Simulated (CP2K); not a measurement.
# InCl3 (SMILES [Cl][In]([Cl])[Cl]): a chain of runs, part 2 of 2

CP2K 2026.2. The steps go on from the part before.

**4. Energy and gradient at BLYP/TZVP-MOLOPT-PBE-GTH (core potential) (run 3)**

Contents of qs.inp:

```
&GLOBAL
    PROJECT_NAME qs
    RUN_TYPE ENERGY_FORCE
    PRINT_LEVEL MEDIUM
&END GLOBAL
&FORCE_EVAL
    METHOD Quickstep
    &DFT
        BASIS_SET_FILE_NAME BASIS_MOLOPT_UZH
        POTENTIAL_FILE_NAME POTENTIAL_UZH
        CHARGE 0
        MULTIPLICITY 1
        ! Quickstep
        &QS
            METHOD GPW
            EPS_DEFAULT 1.0E-10
        &END QS
        &MGRID
            CUTOFF 400
            REL_CUTOFF 50
            NGRIDS 4
        &END MGRID
        &POISSON
            PERIODIC NONE
            POISSON_SOLVER WAVELET
        &END POISSON
        ! SCF settings
        &SCF
            SCF_GUESS ATOMIC
            EPS_SCF 1.0E-06
            MAX_SCF 50
            &OT ON
                MINIMIZER DIIS
                PRECONDITIONER FULL_ALL
            &END OT
            &OUTER_SCF
                EPS_SCF 1.0E-06
                MAX_SCF 10
            &END OUTER_SCF
        &END SCF
        &XC
            &XC_FUNCTIONAL BLYP
            &END XC_FUNCTIONAL
        &END XC
        ! extra output
        &PRINT
            &MOMENTS
                PERIODIC F
                REFERENCE COM
                MAX_MOMENT 1
            &END MOMENTS
            &MO_CUBES
                NLUMO 3
                NHOMO -1
                WRITE_CUBE F
            &END MO_CUBES
            &HIRSHFELD OFF
            &END HIRSHFELD
        &END PRINT
    &END DFT
    &SUBSYS
        &CELL
            ABC [angstrom] 10.8 10.8 10.8
            PERIODIC NONE
        &END CELL
        &COORD
            SCALED T
            Cl   0.46992130   0.57453241   0.67716667
            In   0.49004167   0.52487500   0.47171296
            Cl   0.58277315   0.34243056   0.41523148
            Cl   0.41722685   0.65756944   0.32283333
        &END COORD
        &KIND Cl
            BASIS_SET TZVP-MOLOPT-PBE-GTH-q7
            POTENTIAL GTH-PBE-q7
        &END KIND
        &KIND In
            BASIS_SET TZVP-MOLOPT-PBE-GTH-q13
            POTENTIAL GTH-PBE-q13
        &END KIND
    &END SUBSYS
    ! extra output
    &PRINT
        &FORCES ON
        &END FORCES
    &END PRINT
&END FORCE_EVAL
```

Started as:

```
$ OMP_NUM_THREADS=2 cp2k.psmp -i qs.inp > qs.out 2>&1
```

Log, shortened:

```text
CP2K| version string:                                       CP2K version 2026.2
[...]
 GLOBAL| Method name                                                        CP2K
[...]
 GLOBAL| Run type                                                   ENERGY_FORCE
[...]
 DFT| Spin restricted Kohn-Sham (RKS) calculation                            RKS
 DFT| Multiplicity                                                             1
[...]
 DFT| Charge                                                                   0
[...]
 FUNCTIONAL| BECKE88:
 FUNCTIONAL| LYP:
 QS| Method:                                                                 GPW
[...]
 QS| Density cutoff [a.u.]:                                                200.0
[...]
 QS| Relative density cutoff [a.u.]:                                        25.0
[...]
                             - Atoms:                                          4
[...]
                             - Spherical basis functions:                     85
[...]
 Number of electrons:                                                         34
[...]
     1 OT DIIS     0.15E+00    2.7     0.14297107       -99.8876049395 -9.99E+01
[...]
     7 OT DIIS     0.15E+00    1.9     0.00000027      -101.2121329675 -8.96E-11
  *** SCF run converged in     7 steps ***
[...]
  Overlap energy of the core charge distribution:               0.00000000632834
  Self energy of the core charge distribution:               -191.06728933546503
  Core Hamiltonian energy:                                     51.44062122115490
  Hartree energy:                                              54.44950092700542
  Exchange-correlation energy:                                -16.03496578654078
  Total energy:                                              -101.21213296751716
[...]
 HOMO - LUMO gap [eV] :    4.142212
 ENERGY| Total FORCE_EVAL ( QS ) energy [hartree]           -101.212132967523019
 FORCES| Atomic forces [hartree/bohr]
 FORCES|   Atom     x               y               z               |f|
 FORCES|      1 -1.65775366E-03  4.09416288E-03  1.68764876E-02   1.74449463E-02
 FORCES|      2 -4.49509398E-04  4.13823202E-04  5.13271844E-04   7.97970130E-04
 FORCES|      3  7.68584001E-03 -1.50214615E-02 -4.66489949E-03   1.75065053E-02
 FORCES|      4 -6.01211680E-03  1.09352062E-02 -1.22719907E-02   1.75021724E-02
 FORCES| Sum    -4.33539857E-04  4.21730849E-04  4.52869331E-04
 FORCES| Total atomic force                                       7.55582125E-04
[...]
```

It took 1.9 min on 2 threads of Intel Xeon Platinum 8488C (Sapphire Rapids), shared host; peak memory 1 GiB.

Runs 4 to 5 aren't shown in full; the table further down has their settings and results.

**5. The doublet cation: energy and forces at UBLYP/TZVP-MOLOPT-PBE-GTH (core potential) (run 6)**

Contents of job.inp:

```
&GLOBAL
    PROJECT job
    RUN_TYPE ENERGY_FORCE
    PRINT_LEVEL MEDIUM
&END

&FORCE_EVAL
    METHOD Quickstep
    &DFT
        BASIS_SET_FILE_NAME BASIS_MOLOPT_UZH
        POTENTIAL_FILE_NAME POTENTIAL_UZH
        CHARGE 1
        MULTIPLICITY 2
        UKS T
        &QS
            METHOD GPW
            EPS_DEFAULT 1.0E-10
        &END
        &MGRID
            CUTOFF 400
            REL_CUTOFF 50
            NGRIDS 4
        &END
        &POISSON
            PERIODIC NONE
            POISSON_SOLVER WAVELET
        &END
        &SCF
            SCF_GUESS ATOMIC
            EPS_SCF 1.0E-06
            MAX_SCF 30
            &OT
                MINIMIZER DIIS
                PRECONDITIONER FULL_ALL
            &END
            &OUTER_SCF
                EPS_SCF 1.0E-06
                MAX_SCF 5
            &END
        &END
        &XC
            &XC_FUNCTIONAL BLYP
            &END
        &END
        &PRINT
            &MOMENTS
                PERIODIC F
                REFERENCE COM
                MAX_MOMENT 1
            &END
            &MO_CUBES
                NLUMO 5
                NHOMO -1
                WRITE_CUBE F
            &END
            &HIRSHFELD OFF
            &END
        &END
    &END
    &SUBSYS
        &CELL
            ABC 12.8 12.8 12.8
            PERIODIC NONE
        &END
        &COORD
            SCALED T
            Cl   0.47462109   0.56288672   0.64948438
            In   0.49159766   0.52098828   0.47613281
            Cl   0.56983984   0.36705078   0.42847656
            Cl   0.43016016   0.63294922   0.35051562
        &END
        &KIND Cl
            BASIS_SET TZVP-MOLOPT-PBE-GTH-q7
            POTENTIAL GTH-PBE-q7
        &END
        &KIND In
            BASIS_SET TZVP-MOLOPT-PBE-GTH-q13
            POTENTIAL GTH-PBE-q13
        &END
    &END
    &PRINT
        &FORCES ON
        &END
    &END
&END
```

Started as:

```
$ OMP_NUM_THREADS=2 cp2k.psmp -i job.inp -o job.out
```

Log:

```text
CP2K| version string:                                       CP2K version 2026.2
 CP2K| Input file name                                                   job.inp

 GLOBAL| Basis set file name                                    BASIS_MOLOPT_UZH
 GLOBAL| Potential file name                                       POTENTIAL_UZH
 GLOBAL| Coordinate file name                                      __STD_INPUT__
 GLOBAL| Method name                                                        CP2K
 GLOBAL| Project name                                                        job
 GLOBAL| Run type                                                   ENERGY_FORCE
 GLOBAL| FFT library                                                       FFTW3
 GLOBAL| Diagonalization library                                       ScaLAPACK
 GLOBAL| Global print level                                               MEDIUM
 GLOBAL| Total number of message passing processes                             1
 GLOBAL| Number of threads for this process                                    2
 GLOBAL| CPU model name                          Intel(R) Xeon(R) Platinum 8488C

 CELL| Volume [angstrom^3]:                                          2097.152000
 CELL| Vector a [angstrom]:      12.800     0.000     0.000   |a| =    12.800000
 CELL| Vector b [angstrom]:       0.000    12.800     0.000   |b| =    12.800000
 CELL| Vector c [angstrom]:       0.000     0.000    12.800   |c| =    12.800000
 CELL| Angle (b,c), alpha [degree]:                                    90.000000
 CELL| Angle (a,c), beta  [degree]:                                    90.000000
 CELL| Angle (a,b), gamma [degree]:                                    90.000000
 CELL| Numerically orthorhombic:                                             YES
 CELL| Periodicity                                                          NONE

 GENERATE|  Preliminary Number of Bonds generated:                             0
 GENERATE|  Achieved consistency in connectivity generation.

 DFT| Spin unrestricted (spin-polarized) Kohn-Sham calculation               UKS
 DFT| Multiplicity                                                             2
 DFT| Number of spin states                                                    2
 DFT| Charge                                                                   1
 DFT| Self-interaction correction (SIC)                                       NO
 DFT| Cutoffs: density                                              1.000000E-10
 DFT|          gradient                                             1.000000E-10
 DFT|          tau                                                  1.000000E-10
 DFT|          cutoff_smoothing_range                               0.000000E+00
 DFT| XC density smoothing                                                  NONE
 DFT| XC derivatives                                                          PW

 FUNCTIONAL| BECKE88:
 FUNCTIONAL| LYP:

 QS| Method:                                                                 GPW
 QS| Density plane wave grid type                        NON-SPHERICAL FULLSPACE
 QS| Number of grid levels:                                                    4
 QS| Density cutoff [a.u.]:                                                200.0
 QS| Multi grid cutoff [a.u.]: 1) grid level                               200.0
 QS|                           2) grid level                                66.7
 QS|                           3) grid level                                22.2
 QS|                           4) grid level                                 7.4
 QS| Grid level progression factor:                                          3.0
 QS| Relative density cutoff [a.u.]:                                        25.0
 QS| Interaction thresholds: eps_pgf_orb:                                1.0E-05
 QS|                         eps_filter_matrix:                          0.0E+00
 QS|                         eps_core_charge:                            1.0E-12
 QS|                         eps_rho_gspace:                             1.0E-10
 QS|                         eps_rho_rspace:                             1.0E-10
 QS|                         eps_gvg_rspace:                             1.0E-05
 QS|                         eps_ppl:                                    1.0E-02
 QS|                         eps_ppnl:                                   1.0E-07

 ATOMIC KIND INFORMATION

  1. Atomic kind: Cl                                    Number of atoms:       3

     Orbital Basis Set                                    TZVP-MOLOPT-PBE-GTH-q7

       Number of orbital shell sets:                                           1
       Number of orbital shells:                                               7
       Number of primitive Cartesian functions:                                4
       Number of Cartesian basis functions:                                   18
       Number of spherical basis functions:                                   17
       Norm type:                                                              2

       Atomic covalent radius [Angstrom]:                                  0.990

       Atomic van der Waals radius [Angstrom]:                             1.750

     GTH Potential information for                                    GTH-PBE-q7
       Gaussian exponent of the core charge distribution:               2.972287
       Electronic configuration (s p d ...):                       2   5   0   0

  2. Atomic kind: In                                    Number of atoms:       1

     Orbital Basis Set                                   TZVP-MOLOPT-PBE-GTH-q13

[... 120 lines left out ...]
  Step     Update method      Time    Convergence         Total energy    Change
[... 16 lines left out ...]
  Core Hamiltonian energy:                                     51.19913376232513
  Hartree energy:                                              54.77024510106255
  Exchange-correlation energy:                                -15.72116195819519
[... 1 line left out ...]
  Total energy:                                              -100.81907242394418
[... 1 line left out ...]
  outer SCF iter =    1 RMS gradient =   0.54E-04 energy =       -100.8190724239
[... 12 lines left out ...]
  Step     Update method      Time    Convergence         Total energy    Change
[... 16 lines left out ...]
  Core Hamiltonian energy:                                     51.20051180367762
  Hartree energy:                                              54.76886185458277
  Exchange-correlation energy:                                -15.72128049794035
[... 1 line left out ...]
  Total energy:                                              -100.81919616881665
[... 1 line left out ...]
  outer SCF iter =    2 RMS gradient =   0.11E-03 energy =       -100.8191961688
[... 12 lines left out ...]
  Step     Update method      Time    Convergence         Total energy    Change
[... 16 lines left out ...]
  Core Hamiltonian energy:                                     51.20224012780339
  Hartree energy:                                              54.76707302037357
  Exchange-correlation energy:                                -15.72140505105422
[... 1 line left out ...]
  Total energy:                                              -100.81938123201395

  outer SCF iter =    3 RMS gradient =   0.14E-03 energy =       -100.8193812320

  ----------------------------------- OT ---------------------------------------
  Minimizer      : DIIS                : direct inversion
                                         in the iterative subspace
                                         using   7 DIIS vectors
                                         safer DIIS on
  Preconditioner : FULL_ALL            : diagonalization, state selective
  Precond_solver : DEFAULT
  stepsize       :    0.15000000                  energy_gap     :    0.08000000
  eps_taylor     :   0.10000E-15                  max_taylor     :             4
  ----------------------------------- OT ---------------------------------------

  Step     Update method      Time    Convergence         Total energy    Change
  ------------------------------------------------------------------------------
     1 OT DIIS     0.15E+00    9.9     0.00014184      -100.8193895601 -8.33E-06
     2 OT SD       0.15E+00    4.9     0.00014340      -100.8193980719 -8.51E-06
     3 OT SD       0.15E+00    4.9     0.00014499      -100.8194067722 -8.70E-06
[... 26 lines of this table left out ...]
    30 OT SD       0.15E+00    4.9     0.00019528      -100.8197321719 -1.58E-05

  Leaving inner SCF loop after reaching    30 steps.

  Electronic density on regular grids:        -32.9999999999        0.0000000001
  Core density on regular grids:               33.9999999969       -0.0000000031
  Total charge density on r-space grids:        0.9999999970
  Total charge density g-space grids:           0.9999999970

  Overlap energy of the core charge distribution:               0.00000000632834
  Self energy of the core charge distribution:               -191.06728933546503
  Core Hamiltonian energy:                                     51.20427993790872
  Hartree energy:                                              54.76476564422303
  Exchange-correlation energy:                                -15.72148842493007

  Total energy:                                              -100.81973217193502

  outer SCF iter =    4 RMS gradient =   0.20E-03 energy =       -100.8197321719

  ----------------------------------- OT ---------------------------------------
  Minimizer      : DIIS                : direct inversion
                                         in the iterative subspace
                                         using   7 DIIS vectors
                                         safer DIIS on
  Preconditioner : FULL_ALL            : diagonalization, state selective
  Precond_solver : DEFAULT
  stepsize       :    0.15000000                  energy_gap     :    0.08000000
  eps_taylor     :   0.10000E-15                  max_taylor     :             4
  ----------------------------------- OT ---------------------------------------

  Step     Update method      Time    Convergence         Total energy    Change
  ------------------------------------------------------------------------------
     1 OT DIIS     0.15E+00    9.9     0.00019733      -100.8197483006 -1.61E-05
     2 OT SD       0.15E+00    5.1     0.00019938      -100.8197647694 -1.65E-05
     3 OT SD       0.15E+00    5.0     0.00020143      -100.8197815814 -1.68E-05
[... 26 lines of this table left out ...]
    30 OT SD       0.15E+00    5.0     0.00024916      -100.8203681420 -2.59E-05

  Leaving inner SCF loop after reaching    30 steps.

  Electronic density on regular grids:        -33.0000000018       -0.0000000018
  Core density on regular grids:               33.9999999969       -0.0000000031
  Total charge density on r-space grids:        0.9999999950
  Total charge density g-space grids:           0.9999999950

  Overlap energy of the core charge distribution:               0.00000000632834
  Self energy of the core charge distribution:               -191.06728933546503
  Core Hamiltonian energy:                                     51.20607775694982
  Hartree energy:                                              54.76225378354488
  Exchange-correlation energy:                                -15.72141035340557

  Total energy:                                              -100.82036814204753

  outer SCF iter =    5 RMS gradient =   0.25E-03 energy =       -100.8203681420

  ----------------------------------- OT ---------------------------------------
  Minimizer      : DIIS                : direct inversion
                                         in the iterative subspace
                                         using   7 DIIS vectors
                                         safer DIIS on
  Preconditioner : FULL_ALL            : diagonalization, state selective
  Precond_solver : DEFAULT
  stepsize       :    0.15000000                  energy_gap     :    0.08000000
  eps_taylor     :   0.10000E-15                  max_taylor     :             4
  ----------------------------------- OT ---------------------------------------

  Step     Update method      Time    Convergence         Total energy    Change
  ------------------------------------------------------------------------------
     1 OT DIIS     0.15E+00   10.0     0.00025034      -100.8203943229 -2.62E-05
     2 OT SD       0.15E+00    5.1     0.00025142      -100.8204207378 -2.64E-05
     3 OT SD       0.15E+00    5.0     0.00025243      -100.8204473811 -2.66E-05
[... 26 lines of this table left out ...]
    30 OT SD       0.15E+00    5.0     0.00025309      -100.8204468212 -2.70E-05

  Leaving inner SCF loop after reaching    30 steps.

  Electronic density on regular grids:        -32.9999999648        0.0000000352
  Core density on regular grids:               33.9999999969       -0.0000000031
  Total charge density on r-space grids:        1.0000000321
  Total charge density g-space grids:           1.0000000321

  Overlap energy of the core charge distribution:               0.00000000632834
  Self energy of the core charge distribution:               -191.06728933546503
  Core Hamiltonian energy:                                     51.20636640898414
  Hartree energy:                                              54.76190368369417
  Exchange-correlation energy:                                -15.72142758472720

  Total energy:                                              -100.82044682118557

  outer SCF iter =    6 RMS gradient =   0.25E-03 energy =       -100.8204468212
  outer SCF loop FAILED to converge after    6 iterations or  180 steps

 *******************************************************************************
 *   ___                                                                       *
 *  /   \                                                                      *
 * [ABORT]                                                                     *
 *  \___/     SCF run NOT converged. To continue the calculation regardless,   *
 *    |             please set the keyword IGNORE_CONVERGENCE_FAILURE.         *
 *  O/|                                                                        *
 * /| |                                                                        *
 * / \                                                            qs_scf.F:702 *
 *******************************************************************************

 ===== Routine Calling Stack =====

            4 scf_env_do_scf
            3 qs_energies
            2 qs_forces
            1 CP2K
```

Run time: 15 min. Hardware: 2 threads of Intel Xeon Platinum 8488C (Sapphire Rapids), shared host; peak memory 2 GiB.

No converged result was reached.

**6. The series**

| run | level | vacuum round the molecule | iteration cap | partner | energy (Eh) | wall time |
| --- | --- | --- | --- | --- | --- | --- |
| 1 | BLYP/TZVP-MOLOPT-PBE-GTH (core potential) | 3 | 50 | base | -101.212089 | 50 s |
| 2 | UBLYP/TZVP-MOLOPT-PBE-GTH (core potential) | 3 | 30 | cation | not converged | 4.2 min |
| 3 | BLYP/TZVP-MOLOPT-PBE-GTH (core potential) | 3.5 | 50 | base | -101.212133 | 1.9 min |
| 4 | UBLYP/TZVP-MOLOPT-PBE-GTH (core potential) | 3.5 | 30 | cation | not converged | 9.7 min |
| 5 | BLYP/TZVP-MOLOPT-PBE-GTH (core potential) | 4.5 | 50 | base | -101.212116 | 3 min |
| 6 | UBLYP/TZVP-MOLOPT-PBE-GTH (core potential) | 4.5 | 30 | cation | not converged | 15 min |

**7. Outcome**

This closing draws on all 2 parts.

```
                                                 quantity          value
            run 5, BLYP/TZVP-MOLOPT-PBE-GTH: total energy  -101.21212 Eh
           run 5, BLYP/TZVP-MOLOPT-PBE-GTH: dipole moment         0.00 D
             run 5, BLYP/TZVP-MOLOPT-PBE-GTH: HOMO energy       -7.85 eV
             run 5, BLYP/TZVP-MOLOPT-PBE-GTH: LUMO energy       -3.70 eV
           run 5, BLYP/TZVP-MOLOPT-PBE-GTH: HOMO–LUMO gap        4.14 eV
run 5, BLYP/TZVP-MOLOPT-PBE-GTH: largest force on an atom     0.899 eV/Å
```

In words: Over the runs the total energy spans 0.001 eV. All runs together took 35 min, the longest 15 min. 3 of the 6 runs did not end normally.
